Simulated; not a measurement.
# SbO5: from a guess to a relaxed structure, part 3 of 4

The task: take a trial cell of SbO5 to zero force and stress.

DFT PBE, scalar-relativistic, plane waves, PAW. The steps go on from the part before.

## Step 4: Coarse relaxation, continued

The end of the coarse run is made exact in the group found at a tolerance of 0.06 Å and reduced to its primitive cell.

Input file input.yaml:

```yaml
crystal:
  lattice:
    - [0.0, 3.097205124, 3.097205124]
    - [3.097205124, 0.0, 3.097205124]
    - [3.097205124, 3.097205124, 0.0]
  atoms:
    - { symbol: Sb, position: [0.0, 0.0, 0.0] }
    - { symbol: O, position: [0.25, 0.25, 0.25] }
    - { symbol: O, position: [0.6266935817, 0.6266935817, 0.6266935817] }
    - { symbol: O, position: [0.119919255, 0.6266935817, 0.6266935817] }
    - { symbol: O, position: [0.6266935817, 0.6266935817, 0.119919255] }
    - { symbol: O, position: [0.6266935817, 0.119919255, 0.6266935817] }
basis:
  ecutwfc: 420
kpoints:
  mp_grid: { grid: [6, 6, 6] }
hamiltonian:
  xc: pbe
scf:
  occupations: { method: gaussian, width: 0.1 }
  lower_state_search: "off"
output:
  forces: true
  stress: true
  eigenvalues: true
relax:
  adjacent_minimum: "off"
  f_tol: 0.04
  max_steps: 70
  cell: { stress_tol: 0.4 }
```

The run is started by

```bash
$ dft run input.yaml --threads 1 --pin off --max-ram 2560MiB --backend cpu --events-out ev --progress --plain --runs-dir out
```

Standard output:

```text
Warning: RAYON_NUM_THREADS=1 ignored (pool sized by the plan → 1); use --threads N
Engine: dft, aarch64-unknown-linux-gnu
Pseudopotentials: kind: paw
Pseudopotential: Sb, paw, valence charge 15, recommended cutoff 420 eV (normal), Sb.paw
Pseudopotential: O, paw, valence charge 6, recommended cutoff 420 eV (normal), O.paw
Functional definition: PBE
  parameter kappa = 0.804
  parameter beta = 0.06672455060314922
  exchange = pbe_x(kappa = kappa, mu = beta*pi^2/3)
  correlation = pbe_c(beta = beta)
Crystal: 6 atoms, lattice volume = 59.421 Å³
Basis set: ecut = 420 eV, 1211 PW (Γ), exchange–correlation on 60×60×60 points (8 copies of the dense FFT grid, shifted against one another)
Bands: 29, of which v1, the nominal top of the filled ones, is band 23 counted from 1 (22 counted from 0)
Symmetry: 24 space group operations
Space group: F-43m (ITA 216), of the structure as read, at distance tolerance 3.9e-5 Å
k-points: 16 of 216 (time reversal used)
Non-local potential: Sb, projectors of the file, l = 0: 2, l = 1: 2, l = 2: 2, l = 3: 2
Non-local potential: O, projectors of the file, l = 0: 2, l = 1: 2, l = 2: 1
PAW form: soft (Blöchl's): semilocal exchange-correlation on the pseudo side does not see the compensation charge
PAW one-centre angular grid: Sb, 590 points (default); XC on 64 Gauss nodes
PAW one-centre angular grid: O, 110 points (default); XC on 64 Gauss nodes
Initial density: superposition of atomic densities (neutral atoms: chi_scale 0, normalization atom), corrected by the library's trained network
Initial wavefunctions: pseudopotential atomic-orbital guess
Functional: x = pbe(κ = 0.804, μ = 0.2195149727645171), c = pbe(β = 0.06672455060314922)
SCF iter   1: F=—  HF=-9301.934992 eV  |F-HF|=—  |Δ(HF+E_count)|=         —  Δρ=3.91e-2  dr2=1.12e0  ethr=1.77e-3  ⟨swp⟩=6.7  Hψ=2062  notcnv=0
preconditioner: auto → Kerker (q_TF=auto, 2.605 Å⁻¹)  [metal: Δε(μ)=0.007 eV  Ē_g=14.638 eV  σ=0.100 eV  W_gap=0.04  n_scr=14 (ndim 8)  ℏωp=32.3 eV  f_vac=0.000  D(μ)=15.93/eV (n_scr^D=330)]
SCF iter   2: F=—  HF=-9301.901616 eV  |F-HF|=—  |Δ(HF+E_count)|=   3.34e-2  Δρ=1.73e-2  dr2=2.42e-1  ethr=1.77e-3  ⟨swp⟩=1.0  Hψ=592  notcnv=0
SCF iter   3: F=—  HF=-9301.891802 eV  |F-HF|=—  |Δ(HF+E_count)|=   9.81e-3  Δρ=2.30e-3  dr2=4.30e-3  ethr=5.38e-4  ⟨swp⟩=1.0  Hψ=446  notcnv=0  defer=6
SCF iter   4: F=—  HF=-9301.891444 eV  |F-HF|=—  |Δ(HF+E_count)|=   3.58e-4  Δρ=5.76e-4  dr2=2.65e-4  ethr=9.55e-6  ⟨swp⟩=2.0  Hψ=558  notcnv=0  defer=7
SCF iter   5: F=—  HF=-9301.891431 eV  |F-HF|=—  |Δ(HF+E_count)|=   1.28e-5  Δρ=1.60e-4  dr2=2.51e-5  ethr=5.89e-7  ⟨swp⟩=2.3  Hψ=627  notcnv=0  defer=7
SCF iter   6: F=—  HF=-9301.891425 eV  |F-HF|=—  |Δ(HF+E_count)|=   6.29e-6  Δρ=3.06e-5  dr2=6.92e-7  ethr=5.57e-8  ⟨swp⟩=2.6  Hψ=780  notcnv=0  defer=7
SCF iter   7: F=-9301.891425 eV  HF=-9301.891425 eV  |F-HF|=2.22e-8  |Δ(HF+E_count)|=   8.22e-8  Δρ=9.39e-6  dr2=5.21e-8  ethr=2.22e-10  ⟨swp⟩=8.4  Hψ=1948  notcnv=0
SCF 1 converged in 7 iterations: F = -9301.891425 eV  dr2 = 5.21e-8
relax step   1: F+E_penalty+E_count = -9301.89142457 eV  Δ(F+E_penalty+E_count) = +0.000e0 eV  max|allowed force component| = 2.183e-2 eV/Å  Δτ_max = 0.0000 Å  P = -0.265 GPa  Ω = 59.421 Å³  (7 SCF iters, dr2 threshold 1.00e-7 eV, accepted)
Initial density: handed on by an earlier stage of this run
Initial wavefunctions: pseudopotential atomic-orbital guess (no wavefunctions were taken with the density)
iter 1 solved again at ethr=8.22e-8 eV; its pass at ethr=3.10e-3 eV (dr2=3.70e-5 eV) is discarded
SCF iter   1: F=—  HF=-9301.891431 eV  |F-HF|=—  |Δ(HF+E_count)|=         —  Δρ=8.39e-6  dr2=4.08e-8  ethr=8.22e-8  ⟨swp⟩=3.0  Hψ=3165  notcnv=0
preconditioner: auto → Kerker (q_TF=auto, 2.605 Å⁻¹)  [metal: Δε(μ)=0.005 eV  Ē_g=14.642 eV  σ=0.100 eV  W_gap=0.03  n_scr=14 (ndim 8)  ℏωp=32.3 eV  f_vac=0.000  D(μ)=14.69/eV (n_scr^D=306)]
SCF iter   2: F=—  HF=-9301.891425 eV  |F-HF|=—  |Δ(HF+E_count)|=   6.77e-6  Δρ=6.83e-6  dr2=2.84e-8  ethr=9.06e-11  ⟨swp⟩=2.0  Hψ=830  notcnv=0
SCF iter   3: F=—  HF=-9301.891425 eV  |F-HF|=—  |Δ(HF+E_count)|=   3.87e-9  Δρ=3.17e-6  dr2=4.81e-9  ethr=6.31e-11  ⟨swp⟩=2.0  Hψ=679  notcnv=0
iter 4 did not close the SCF: its close was put off for the readings that it lacked (scf_convergence_deferred on its scf_iter line)
SCF iter   4: F=-9301.891425 eV  HF=-9301.891425 eV  |F-HF|=1.31e-9  |Δ(HF+E_count)|=  8.37e-10  Δρ=1.64e-6  dr2=1.49e-9  ethr=1.07e-11  ⟨swp⟩=1.0  Hψ=464  notcnv=0
iter 5 did not close the SCF: its close was put off for the readings that it lacked (scf_convergence_deferred on its scf_iter line)
SCF iter   5: F=-9301.891425 eV  HF=-9301.891425 eV  |F-HF|=4.73e-11  |Δ(HF+E_count)|=  2.04e-10  Δρ=3.06e-7  dr2=6.47e-11  ethr=3.31e-12  ⟨swp⟩=2.0  Hψ=707  notcnv=0
SCF iter   6: F=-9301.891425 eV  HF=-9301.891425 eV  |F-HF|=7.28e-12  |Δ(HF+E_count)|=    0.00e0  Δρ=3.01e-8  dr2=8.28e-13  ethr=1.00e-12  ⟨swp⟩=1.1  Hψ=993  notcnv=0
SCF 2 converged in 6 iterations: F = -9301.891425 eV  dr2 = 8.28e-13
relax step   2: F+E_penalty+E_count = -9301.89142460 eV  Δ(F+E_penalty+E_count) = -2.929e-8 eV  max|allowed force component| = 2.182e-2 eV/Å  Δτ_max = 0.0000 Å  P = -0.265 GPa  Ω = 59.421 Å³  stress off target by 2.65e-1 GPa  SCF on the basis re-selected at this cell (its energy is not comparable with the rows above)  (6 SCF iters)
basis re-selected at this cell: Δ(F+E_penalty+E_count) = -2.929e-8 eV, ΔP = +0.000 GPa vs the last step (what re-selecting the basis moved, of the pressure what is left beyond the Pulay correction that the steps carried, after the strain that the cell walked since its last selection, with what the two solves' SCF thresholds leave and, on support functions, any second-order correction that the steps lacked; it is no measure of the basis error at this ecutwfc). This SCF's stress stands 2.65e-1 GPa from its target on what of the cell is left free (relax.cell.stress_tol is 4.00e-1 GPa) and its largest allowed force component is 2.18e-2 eV/Å (relax.f_tol is 4.00e-2 eV/Å): within both
SCF converged after 6 iterations
Free energy (F): -9301.891425 eV
Harris-Foulkes:  -9301.891425 eV  (|F-HF|=7.28e-12)
Internal energy: -9301.817976 eV  (E = F + TS)
E sigma→0 (E₀):  -9301.854700 eV
Entropy (-TS):   -0.073449 eV (-12.241 meV/atom)
Fermi energy:    8.634398 eV
--- Per-component energies (eV) ---
  E_band       = -146.497635
  E_kinetic    = 1052.208316
  E_local      = -2433.916639  (includes V_loc(G=0)·N_el)
  E_nonlocal   = 603.380821
  E_hartree    = 922.342909
  E_xc         = -498.675437
  E_vxc        = -555.320785  (∫ρ·V_xc dr)
  E_paw        = -5354.047271  (= ΣΔE_a)
  E_vpaw       = -657.545953  (= ΣTr[D̂ρ^β])
  E_aug_tail   = 0.010804  (compensation charges beyond the density's cutoff)
  E_ewald      = -3593.121479
  E_smearing   = -0.073449  (= −TS)
  E_closure    = -0.000000  (closes the sum)
  Σ components = -9301.891425   (vs F -9301.891425, Δ=0.00e0)
--- Forces (eV/Å), atoms counted from 1 ---
  atom   1  Sb     0.00000000    -0.00000000     0.00000000
  atom   2  O      0.00000000    -0.00000000     0.00000000
  atom   3  O     -0.02181526    -0.02181526    -0.02181526
  atom   4  O     -0.02181526     0.02181526     0.02181526
  atom   5  O      0.02181526     0.02181526    -0.02181526
  atom   6  O      0.02181526    -0.02181526     0.02181526
  max |Σ_I F_I| component: 4.51e-17 eV/Å
--- Stress (GPa, compression-positive) ---
       -0.264742       0.000000       0.000000
        0.000000      -0.264742      -0.000000
        0.000000      -0.000000      -0.264742
  P = ⅓ Tr σ = -0.2647 GPa (-2.647 kbar)
--- Band table (eV; the first three rows and the last of 16) ---
  k-point 0: bands = ["-20.3308", "-20.3308", "-20.3308", "-20.3287", "-20.3287", "-11.7893", "-7.5663", "-7.5663", "-7.5663", "-6.9509", "1.4165", "3.1276", "3.1276", "3.1276", "3.1402", "5.0687", "5.0687", "7.1032", "7.1032", "7.1032", "8.9538", "8.9538", "8.9538", "9.7221", "9.7221", "9.7221", "13.8425", "13.8425", "13.8425"]
  k-point 1: bands = ["-20.3311", "-20.3306", "-20.3306", "-20.3283", "-20.3283", "-11.6091", "-7.9106", "-7.5812", "-7.5812", "-6.9638", "1.4571", "2.2862", "3.2658", "3.2658", "4.2723", "4.8376", "4.8376", "7.5261", "7.5261", "7.7116", "8.6295", "8.6295", "8.9618", "9.3508", "9.7036", "9.7036", "13.3394", "13.9424", "13.9424"]
  k-point 2: bands = ["-20.3318", "-20.3316", "-20.3316", "-20.3260", "-20.3260", "-11.1267", "-8.7028", "-7.6103", "-7.6103", "-6.9788", "0.7760", "2.8774", "3.3186", "3.3186", "5.0472", "5.0472", "5.6466", "7.5148", "7.5148", "7.6538", "8.2912", "8.2912", "8.9770", "9.0086", "9.7474", "9.7474", "12.8473", "14.2048", "14.2048"]
  k-point 15: bands = ["-20.3345", "-20.3336", "-20.3277", "-20.3264", "-20.3234", "-10.0814", "-9.5651", "-8.0303", "-7.8155", "-7.0010", "-0.2276", "3.7805", "3.8703", "4.4432", "5.6346", "5.6507", "6.0739", "6.3269", "7.5215", "7.6610", "8.0754", "8.3716", "8.6349", "8.6569", "9.3159", "9.3540", "13.3790", "14.2487", "14.4393"]
--- Relaxed structure (1 steps of the walk, 1 accepted, 1 SCFs on fresh bases) ---
  F+E_penalty+E_count = -9301.89142460 eV   max|allowed force component| = 2.182e-2 eV/Å   (the final SCF, on the basis selected at the relaxed cell)
  cell:  # Å, volume = 59.4210 Å³
    - [0.0, 3.097205124, 3.097205124]
    - [3.097205124, 0.0, 3.097205124]
    - [3.097205124, 3.097205124, 0.0]
  atoms:
    - { symbol: Sb, position: [0.0, 0.0, 0.0] }
    - { symbol: O, position: [0.24999999999999997, 0.24999999999999997, 0.24999999999999997] }
    - { symbol: O, position: [0.626693581675, 0.626693581675, 0.626693581675] }
    - { symbol: O, position: [0.11991925497500011, 0.626693581675, 0.6266935816749999] }
    - { symbol: O, position: [0.626693581675, 0.626693581675, 0.11991925497500011] }
    - { symbol: O, position: [0.626693581675, 0.11991925497500011, 0.6266935816749999] }
```

It took 6 s on 1 thread of Arm Neoverse V1, shared host; peak memory 0.33 GiB.

The steps of the relaxation:

```csv
step,energy from step 1 (eV/cell),largest force component (eV/Å),pressure (GPa),volume (Å³)
1,0.0000,0.0218,-0.26,59.42
2,0.0000,0.0218,-0.26,59.42
```

Step 1 is the start. Step 2 repeats the geometry before it on a plane-wave basis chosen anew for that cell, so its energy need not be comparable with the rows above.

Lengths and angles in the start's conventional setting:

|  | before | after | change |
| --- | --- | --- | --- |
| a (Å) | 6.194 | 6.194 | 0.0 % |
| b (Å) | 6.194 | 6.194 | 0.0 % |
| c (Å) | 6.194 | 6.194 | 0.0 % |
| volume (Å³/atom) | 9.90 | 9.90 | 0.0 % |
| shortest distance (Å) | 2.160 | 2.160 | 0.0 % |
| space group (0.01 Å) | F-43m | F-43m | same |

Forces and stress were held to the start's 24 operations: a distortion of lower symmetry was not tested.

(Part 3 of 4 ends here.)
